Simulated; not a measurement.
**Zr2Ti3C5: further runs on a relaxed guess**

Aim: for this structure of Zr2Ti3C5, compute bands, density of states and charges, tighten the relaxation and test it by its phonons.

Method: DFT PBE, scalar-relativistic, plane waves, PAW.

## Step 1: The structure to begin with

The structure is trigonal, space group R-3m (No. 166). Conventional cell: a = 3.184 Å, b = 3.184 Å, c = 38.760 Å, α = 90.00°, β = 90.00°, γ = 120.00°. Zr (site symmetry 3m) has 6 C at 2.31 Å in its first shell of neighbours. Around Ti (site symmetry 3m) lie 6 C at 2.21 Å. Ti (site symmetry -3m) is surrounded by 6 C at 2.21 Å. C (site symmetry 3m) has 6 Ti at 2.21 Å in its first shell of neighbours. C (site symmetry 3m) is surrounded by 3 Ti at 2.21 Å and 3 Zr at 2.31 Å. C (site symmetry -3m) is surrounded by 6 Zr at 2.31 Å.

Structure file:

```cif
data_structure
_symmetry_space_group_name_H-M 'P 1'
_symmetry_Int_Tables_number 1
_cell_length_a 13.0502
_cell_length_b 13.0502
_cell_length_c 13.0502
_cell_angle_alpha 14.013
_cell_angle_beta 14.013
_cell_angle_gamma 14.013
_cell_volume 113.42
loop_
_atom_site_label
_atom_site_type_symbol
_atom_site_fract_x
_atom_site_fract_y
_atom_site_fract_z
_atom_site_occupancy
Zr1 Zr 0.20258 0.20258 0.20258 1
Zr2 Zr 0.79742 0.79742 0.79742 1
Ti1 Ti 0.39653 0.39653 0.39653 1
Ti2 Ti 0.00000 0.00000 0.00000 1
Ti3 Ti 0.60347 0.60347 0.60347 1
C1 C 0.69827 0.69827 0.69827 1
C2 C 0.30173 0.30173 0.30173 1
C3 C 0.90521 0.90521 0.90521 1
C4 C 0.50000 0.50000 0.50000 1
C5 C 0.09479 0.09479 0.09479 1
```

It is the end of an earlier relaxation with the same method, from a generated guess; it needn't be the stable form of this composition. At a tolerance of 0.05 Å it has space group R-3m (No. 166); it has 11.34 Å³/atom, an uncorrected energy of -0.78 eV/atom over the elements.

## Step 2: Electronic structure at the relaxed geometry

Input file input.yaml:

```yaml
crystal:
  lattice:
    - [1.591901403, 0.9190847035, 12.920130999]
    - [-1.591901403, 0.9190847035, 12.920130999]
    - [0.0, -1.8381694071, 12.920130999]
  atoms:
    - { symbol: Zr, position: [0.2025818773, 0.2025818773, 0.2025818773] }
    - { symbol: Zr, position: [0.7974181227, 0.7974181227, 0.7974181227] }
    - { symbol: Ti, position: [0.3965304563, 0.3965304563, 0.3965304563] }
    - { symbol: Ti, position: [0.0, 0.0, 0.0] }
    - { symbol: Ti, position: [0.6034695437, 0.6034695437, 0.6034695437] }
    - { symbol: C, position: [0.6982706596, 0.6982706596, 0.6982706596] }
    - { symbol: C, position: [0.3017293404, 0.3017293404, 0.3017293404] }
    - { symbol: C, position: [0.9052132573, 0.9052132573, 0.9052132573] }
    - { symbol: C, position: [0.5, 0.5, 0.5] }
    - { symbol: C, position: [0.0947867427, 0.0947867427, 0.0947867427] }
basis:
  ecutwfc: 420
kpoints:
  mp_grid: { grid: [12, 12, 12] }
  band_path:
    path:
      - [[0.0, 0.0, 0.0], [0.5, 0.5, 0.5], [0.82995979, 0.17004021, 0.5]]
      - [[0.5, -0.17004021, 0.17004021], [0.5, 0.0, 0.0], [0.0, 0.0, 0.0], [0.3350201, -0.3350201, 0.0]]
      - [[0.6649799, 0.0, 0.3350201], [0.5, 0.0, 0.5], [0.0, 0.0, 0.0]]
    npoints: 14
hamiltonian:
  xc: pbe
scf:
  occupations: { method: gaussian, width: 0.1 }
  n_extra_bands: 25
output:
  forces: true
  stress: true
  eigenvalues: true
  populations: true
  dos: { projected: true, de: 0.02, nscf_kmesh: { grid: [15, 15, 15] } }
  bader: true
  write_density: true
  write_potential: true
  elf: true
  volumetric_format: npy
```

Command:

```sh
$ dft run input.yaml --threads 4 --pin off --max-ram 8192MiB --backend cpu --events-out ev --progress --plain --runs-dir out
```

The log of the run:

```text
Warning: RAYON_NUM_THREADS=4 ignored (pool sized by the plan → 4); use --threads N
basis.fft_grid_basis auto: the FFT boxes are laid along the combinations [[1, -1, 0], [0, 1, 0], [0, -1, 1]] of the cell's own vectors, 3.184, 13.050 and 3.184 Å long. The dense box has 24×90×24 points. Along the cell's own vectors, as sized, it would have 90×90×90, 14.06 times as many. Of the 12 symmetry operations that the crystal satisfies within crystal.symmetry.tolerance (time reversal apart; of a slab, those that keep its plane) the dense box along the cell's own vectors carries 12, and the one as laid loses 8 of those. basis.fft_grid_basis: typed keeps the cell's own vectors: state it where this run's energies or levels are differenced outside the engine with another run's, or held beside a run that keeps those vectors. Those combinations have planes normal to reciprocal vector 3, as the cell's own vectors have. Each planar average written beside output.write_density, output.write_potential has a row for each plane of the box: 24. The volumetric files lie along those combinations, not along the cell's own vectors: a cube or XSF file states them, and fields.json those of NumPy files.
scf.n_extra_bands = 25 over 40 filled bands (N_el = 80.0): the run solves 65 bands
Engine: dft, x86_64-unknown-linux-gnu
Pseudopotentials: kind: paw
Pseudopotential: Zr, paw, valence charge 12, recommended cutoff 420 eV (normal), Zr.paw
Pseudopotential: Ti, paw, valence charge 12, recommended cutoff 420 eV (normal), Ti.paw
Pseudopotential: C, paw, valence charge 4, recommended cutoff 420 eV (normal), C.paw
Functional definition: PBE
  parameter kappa = 0.804
  parameter beta = 0.06672455060314922
  exchange = pbe_x(kappa = kappa, mu = beta*pi^2/3)
  correlation = pbe_c(beta = beta)
Crystal: 10 atoms, lattice volume = 113.420 Å³
Basis set: ecut = 420 eV, 2263 PW (Γ), FFT grids on a1−a2, a2, −a2+a3, exchange–correlation on 48×180×48 points (8 copies of the dense FFT grid, shifted against one another)
Bands: 65, of which v1, the nominal top of the filled ones, is band 40 counted from 1 (39 counted from 0)
Symmetry: 12 space group operations
Space group: R-3m (ITA 166), of the structure as read, at distance tolerance 4.8e-5 Å
k-points: 189 of 1728
Non-local potential: Zr, projectors of the file, l = 0: 3, l = 1: 2, l = 2: 2, l = 3: 2
Non-local potential: Ti, projectors of the file, l = 0: 3, l = 1: 2, l = 2: 3, l = 3: 1
Non-local potential: C, projectors of the file, l = 0: 2, l = 1: 2, l = 2: 1
PAW form: soft (Blöchl's): semilocal exchange-correlation on the pseudo side does not see the compensation charge
PAW one-centre angular grid: Zr, 590 points (default); XC on 64 Gauss nodes
PAW one-centre angular grid: Ti, 590 points (default); XC on 64 Gauss nodes
PAW one-centre angular grid: C, 110 points (default); XC on 64 Gauss nodes
Initial density: superposition of atomic densities (neutral atoms: chi_scale 0, normalization atom), corrected by the library's trained network
Initial wavefunctions: pseudopotential atomic-orbital guess
Functional: x = pbe(κ = 0.804, μ = 0.2195149727645171), c = pbe(β = 0.06672455060314922)
SCF iter   1: F=—  HF=-17129.215895 eV  |F-HF|=—  |Δ(HF+E_count)|=         —  Δρ=3.20e-3  dr2=4.99e-2  ethr=1.77e-3  ⟨swp⟩=5.0  Hψ=42833  notcnv=0  defer=655
preconditioner: auto → Kerker (q_TF=auto, 2.574 Å⁻¹)  [metal: Δε(μ)=0.009 eV  Ē_g=8.769 eV  σ=0.100 eV  W_gap=0.05  n_scr=40 (ndim 8)  ℏωp=22.1 eV  f_vac=0.000  D(μ)=1.51/eV (n_scr^D=6)]
SCF iter   2: F=—  HF=-17129.213753 eV  |F-HF|=—  |Δ(HF+E_count)|=   2.14e-3  Δρ=1.90e-3  dr2=3.01e-2  ethr=6.23e-5  ⟨swp⟩=1.0  Hψ=14176  notcnv=0  defer=1085
SCF iter   3: F=—  HF=-17129.211767 eV  |F-HF|=—  |Δ(HF+E_count)|=   1.99e-3  Δρ=5.15e-4  dr2=2.61e-3  ethr=3.76e-5  ⟨swp⟩=1.5  Hψ=9089  notcnv=0  defer=1085
SCF iter   4: F=—  HF=-17129.211591 eV  |F-HF|=—  |Δ(HF+E_count)|=   1.76e-4  Δρ=1.64e-4  dr2=2.00e-4  ethr=3.26e-6  ⟨swp⟩=1.2  Hψ=8923  notcnv=0  defer=1085
SCF iter   5: F=—  HF=-17129.211578 eV  |F-HF|=—  |Δ(HF+E_count)|=   1.26e-5  Δρ=5.43e-5  dr2=7.35e-6  ethr=2.50e-7  ⟨swp⟩=1.5  Hψ=9048  notcnv=0  defer=1085
SCF iter   6: F=—  HF=-17129.211530 eV  |F-HF|=—  |Δ(HF+E_count)|=   4.84e-5  Δρ=1.06e-5  dr2=2.28e-7  ethr=9.18e-9  ⟨swp⟩=1.8  Hψ=9972  notcnv=0  defer=1096
SCF iter   7: F=-17129.211530 eV  HF=-17129.211530 eV  |F-HF|=1.79e-8  |Δ(HF+E_count)|=   5.98e-9  Δρ=2.92e-6  dr2=2.37e-8  ethr=1.25e-10  ⟨swp⟩=13.3  Hψ=74307  notcnv=0
SCF 1 converged in 7 iterations: F = -17129.211530 eV  dr2 = 2.37e-8
NSCF: frozen V_eff on 101 k-points
NSCF: frozen V_eff on 344 k-points
SCF converged after 7 iterations
Free energy (F): -17129.211530 eV
Harris-Foulkes:  -17129.211530 eV  (|F-HF|=1.79e-8)
Internal energy: -17129.204090 eV  (E = F + TS)
E sigma→0 (E₀):  -17129.207810 eV
Entropy (-TS):   -0.007440 eV (-0.744 meV/atom)
Fermi energy:    14.702235 eV
--- Per-component energies (eV) ---
  E_band       = -436.077901
  E_kinetic    = 1930.415601
  E_local      = -3694.492500  (includes V_loc(G=0)·N_el)
  E_nonlocal   = 304.952478
  E_hartree    = 1387.952390
  E_xc         = -864.681689
  E_vxc        = -1057.243620  (∫ρ·V_xc dr)
  E_paw        = -9539.197283  (= ΣΔE_a)
  E_vpaw       = -695.614048  (= ΣTr[D̂ρ^β])
  E_aug_tail   = 0.000471  (compensation charges beyond the density's cutoff)
  E_ewald      = -6654.153558
  E_smearing   = -0.007440  (= −TS)
  E_closure    = -0.000000  (closes the sum)
  Σ components = -17129.211530   (vs F -17129.211530, Δ=0.00e0)
--- Forces (eV/Å), atoms counted from 1 ---
  atom   1  Zr     0.00000000    -0.00000000     0.00628329
  atom   2  Zr    -0.00000000     0.00000000    -0.00628329
  atom   3  Ti     0.00000000    -0.00000000     0.00427796
  atom   4  Ti     0.00000000     0.00000000    -0.00000000
  atom   5  Ti     0.00000000     0.00000000    -0.00427796
  atom   6  C      0.00000000     0.00000000    -0.00402165
  atom   7  C      0.00000000    -0.00000000     0.00402165
  atom   8  C      0.00000000    -0.00000000     0.00232715
  atom   9  C      0.00000000     0.00000000     0.00000000
  atom  10  C      0.00000000     0.00000000    -0.00232715
  max |Σ_I F_I| component: 2.17e-18 eV/Å
--- Stress (GPa, compression-positive) ---
       -0.002559       0.000000       0.000000
        0.000000      -0.002559      -0.000000
        0.000000      -0.000000       0.019906
  P = ⅓ Tr σ = 0.0049 GPa (0.049 kbar)
--- Band table (eV; the first three rows and the last of 189) ---
  k-point 0: bands = ["-42.0181", "-41.9735", "-41.9595", "-33.2129", "-33.1619", "-18.4401", "-18.2655", "-18.1452", "-18.1452", "-18.1213", "-18.1066", "-18.1066", "-18.0963", "-18.0963", "-11.6846", "-11.2191", "-10.9050", "-10.9050", "-10.8743", "-10.8743", "2.7174", "3.6068", "3.7470", "5.5607", "5.6862", "9.8193", "9.8254", "11.8566", "11.8566", "12.0607", "12.0607", "12.8367", "12.8379", "13.4386", "13.4386", "13.4969", "13.4969", "15.3562", "15.3562", "15.5268", "15.9745", "15.9745", "16.0458", "16.1409", "16.1409", "16.3947", "16.3947", "16.9200", "16.9200", "17.0847", "17.2268", "17.5928", "17.5928", "18.2335", "18.5128", "18.5128", "18.9885", "19.6730", "19.6730", "20.1212", "20.1212", "22.2403", "22.2403", "22.7210", "22.9936"]
  k-point 1: bands = ["-42.0155", "-41.9715", "-41.9582", "-33.2045", "-33.1551", "-18.4332", "-18.2677", "-18.1593", "-18.1512", "-18.1386", "-18.1140", "-18.1105", "-18.1052", "-18.0982", "-11.6657", "-11.2175", "-10.9692", "-10.9389", "-10.9232", "-10.8846", "2.8479", "3.6959", "3.8726", "5.5431", "5.6572", "9.8435", "9.9476", "11.8377", "11.8897", "12.1324", "12.1644", "12.3677", "12.6954", "13.2369", "13.3253", "13.5765", "13.6619", "14.6730", "14.9353", "14.9627", "15.5228", "15.8205", "15.9062", "16.2128", "16.4675", "16.6953", "16.8048", "17.2076", "17.2263", "17.3487", "17.5818", "17.7369", "17.9490", "18.1172", "18.6616", "18.7360", "19.0146", "19.1645", "19.2296", "20.6470", "20.6669", "21.6419", "21.9757", "22.8223", "23.4165"]
  k-point 2: bands = ["-42.0083", "-41.9660", "-41.9545", "-33.1815", "-33.1365", "-18.4148", "-18.2823", "-18.1961", "-18.1777", "-18.1670", "-18.1541", "-18.1213", "-18.1100", "-18.1041", "-11.6147", "-11.2439", "-11.1235", "-11.0964", "-10.9699", "-10.9152", "3.2156", "3.9671", "4.1881", "5.5180", "5.5275", "10.0580", "10.2085", "11.5955", "11.8884", "11.9849", "12.0781", "12.2573", "12.4402", "12.8971", "13.1838", "13.4233", "13.4820", "13.8939", "14.0702", "14.2421", "15.1289", "15.6926", "15.9926", "16.5629", "16.6774", "17.0592", "17.0730", "17.1809", "17.3172", "17.6431", "18.1037", "18.2013", "18.3723", "18.6294", "18.7833", "18.8568", "19.1420", "19.4145", "19.5956", "20.6640", "21.1383", "21.2712", "21.5009", "22.7292", "23.9125"]
  k-point 188: bands = ["-42.0181", "-41.9735", "-41.9595", "-33.2129", "-33.1619", "-18.4401", "-18.2654", "-18.1452", "-18.1452", "-18.1214", "-18.1066", "-18.1066", "-18.0963", "-18.0963", "-11.6846", "-11.2191", "-10.9050", "-10.9050", "-10.8743", "-10.8743", "2.8250", "3.1571", "4.6065", "4.6101", "6.1845", "9.1479", "11.2118", "11.2173", "11.7465", "11.7465", "12.4965", "12.4965", "12.5989", "12.5989", "14.4451", "14.4480", "14.5675", "14.5675", "14.8017", "14.8017", "15.4837", "15.4837", "16.0106", "16.0106", "16.4215", "16.8872", "16.9632", "16.9632", "17.2266", "17.2266", "17.6371", "17.7424", "17.7799", "17.7799", "18.5036", "18.5036", "18.6146", "18.6146", "19.3275", "21.4045", "21.4045", "21.4691", "21.4691", "21.9612", "23.3371"]
--- Löwdin populations: 10 sites ---
  site symbol       q [e]
     0     Zr     11.2867
     1     Zr     11.2867
     2     Ti     11.1216
     3     Ti     11.1378
     4     Ti     11.1216
     5      C      4.8106
     6      C      4.8106
     7      C      4.7470
     8      C      4.6930
     9      C      4.7470
  spilling = 0.002969 (of n_electrons = 80.000000)
--- Bader charges: 10 sites ---
  site symbol  charge [e]  shift [e]
     0     Zr      1.8583     0.0013
     1     Zr      1.8582     0.0013
     2     Ti      1.7040     0.0009
     3     Ti      1.7029     0.0009
     4     Ti      1.7040     0.0009
     5      C     -1.7048     0.0009
     6      C     -1.7049     0.0009
     7      C     -1.7799     0.0011
     8      C     -1.8581     0.0013
     9      C     -1.7798     0.0011
  estimated error of the sums over rays = 7.7e-4 e
```

Run time: 2.5 min. Hardware: 4 threads of Intel Xeon at 2.50GHz (Skylake/Cascade Lake), shared host; peak memory 1.8 GiB.

By site:

```csv
atom,Löwdin electrons,Bader charge (e),Bader volume (Å³)
Zr1,11.29,+1.86,11.3
Zr2,11.29,+1.86,11.3
Ti3,11.12,+1.70,8.4
Ti4,11.14,+1.70,8.4
Ti5,11.12,+1.70,8.4
C6,4.81,-1.70,13.1
C7,4.81,-1.70,13.1
C8,4.75,-1.78,13.1
C9,4.69,-1.86,13.1
C10,4.75,-1.78,13.1
```

The Löwdin counts miss 0.24 of the 80 electrons, which the atomic orbitals do not span, so they are no charges.

From bands.tsv, the levels nearest the Fermi level at the path's corners, in eV from the Fermi level:

```
point  band 37  band 38  band 39  band 40  band 41  band 42  band 43  band 44
    Γ    -1.21     0.65     0.65     0.82     1.27     1.27     1.34     1.44
    T    -0.14    -0.14     0.10     0.10     0.78     0.78     1.31     1.31
   H2    -2.26    -2.11    -1.93    -1.92     1.95     1.98     2.08     2.47
   H0    -2.26    -2.11    -1.93    -1.92     1.95     1.98     2.08     2.47
    L    -2.17    -1.78    -0.72    -0.42     0.20     0.38     1.93     2.03
    Γ    -1.21     0.65     0.65     0.82     1.27     1.27     1.34     1.44
   S0    -2.26    -2.11    -1.93    -1.92     1.95     2.02     2.05     2.46
   S2    -2.26    -2.11    -1.93    -1.92     1.95     2.02     2.05     2.46
    F    -1.67    -1.47    -1.44    -0.07     0.02     1.03     1.04     2.54
    Γ    -1.21     0.65     0.65     0.82     1.27     1.27     1.34     1.44
```

Counts of states by energy window (eV from the Fermi level), total and by projection:

```
from  to  total  Zr 4d  Ti 3d  C 2p
  -8  -7   0.00   0.00   0.00  0.00
  -7  -6   0.00   0.00   0.00  0.00
  -6  -5   0.45   0.07   0.08  0.21
  -5  -4   3.54   0.53   0.65  1.81
  -4  -3   5.19   0.70   0.88  3.03
  -3  -2  12.49   2.21   3.19  6.55
  -2  -1   6.13   1.02   1.89  3.03
  -1   0   2.17   0.29   0.59  1.23
   0   1   2.24   0.34   1.00  0.82
   1   2   4.33   0.77   2.58  0.84
   2   3   8.80   1.17   6.38  1.00
   3   4   9.38   1.80   5.42  1.79
   4   5   6.19   2.37   2.01  1.32
   5   6   7.61   2.78   2.25  1.64
```

A further 50 or so states lie below the table's range.

Axes a, b and c in the maps are those of this run's conventional cell (a, b, c = 3.184, 3.184, 38.760 Å).

Density in a lattice plane of the grid's cell (edges 3.18 and 38.76 Å, at 0.000 of the third edge), which holds Zr and Ti and C.

Values in e/Å³, 12 rows by 6 columns:
```
 1.45  0.92  0.33  0.20  0.33  0.92
 0.16  0.20  0.36  0.51  0.36  0.20
 0.12  0.16  0.32  0.49  0.32  0.16
 0.23  0.21  0.28  0.47  0.28  0.21
 1.34  0.56  0.33  0.38  0.33  0.56
 1.66  1.30  0.38  0.18  0.38  1.30
 1.34  0.56  0.33  0.38  0.33  0.56
 0.23  0.21  0.28  0.47  0.28  0.21
 0.12  0.16  0.32  0.49  0.32  0.16
 0.16  0.20  0.36  0.51  0.36  0.20
 1.45  0.92  0.33  0.20  0.33  0.92
10.12  4.77  0.30  0.19  0.30  4.77
```
Columns run along the first of these edges and rows up along the second, over one cell in 6 and 12 even steps from the bottom left corner. Atoms in the plane (fractional): Zr at (1.00, 0.20), Zr at (1.00, 0.80), Ti at (1.00, 0.40), Ti at (0.00, 0.00), Ti at (1.00, 0.60), C at (1.00, 0.70), C at (1.00, 0.30), C at (1.00, 0.91), C at (1.00, 0.50), C at (1.00, 0.09).

ELF in the same plane.

Ten even steps from ' ' (0.00) to '@' (0.77):
```
::::::::::::
::@@##::##@@
::::------::
  @@::::--@@
::--++**++--
  @@%%::%%@@
::::--==--::
  ##..--..##
::::::--::::
  %%%%::%%%%
::::::--::::
  ##..--..##
::::--==--::
  @@%%::%%@@
::--++**++--
  @@--::::@@
::::------::
::@@##::##@@
::::::::::::
  ##..--..##
```
Columns run along the first of these edges and rows up along the second, over one cell in 6 and 20 even steps from the bottom left corner. Atoms in the plane (fractional): Zr at (1.00, 0.20), Zr at (1.00, 0.80), Ti at (1.00, 0.40), Ti at (0.00, 0.00), Ti at (1.00, 0.60), C at (1.00, 0.70), C at (1.00, 0.30), C at (1.00, 0.91), C at (1.00, 0.50), C at (1.00, 0.09).

Both are smooth fields of the valence electrons: close to the nuclei they are not physical.

The highest ELF values outside the cores: 0.81 in the shell around C, 0.8 Å from C; 0.81 beside C, off the lines to its neighbours, 0.8 Å from C.

[end of part 1 of 4]
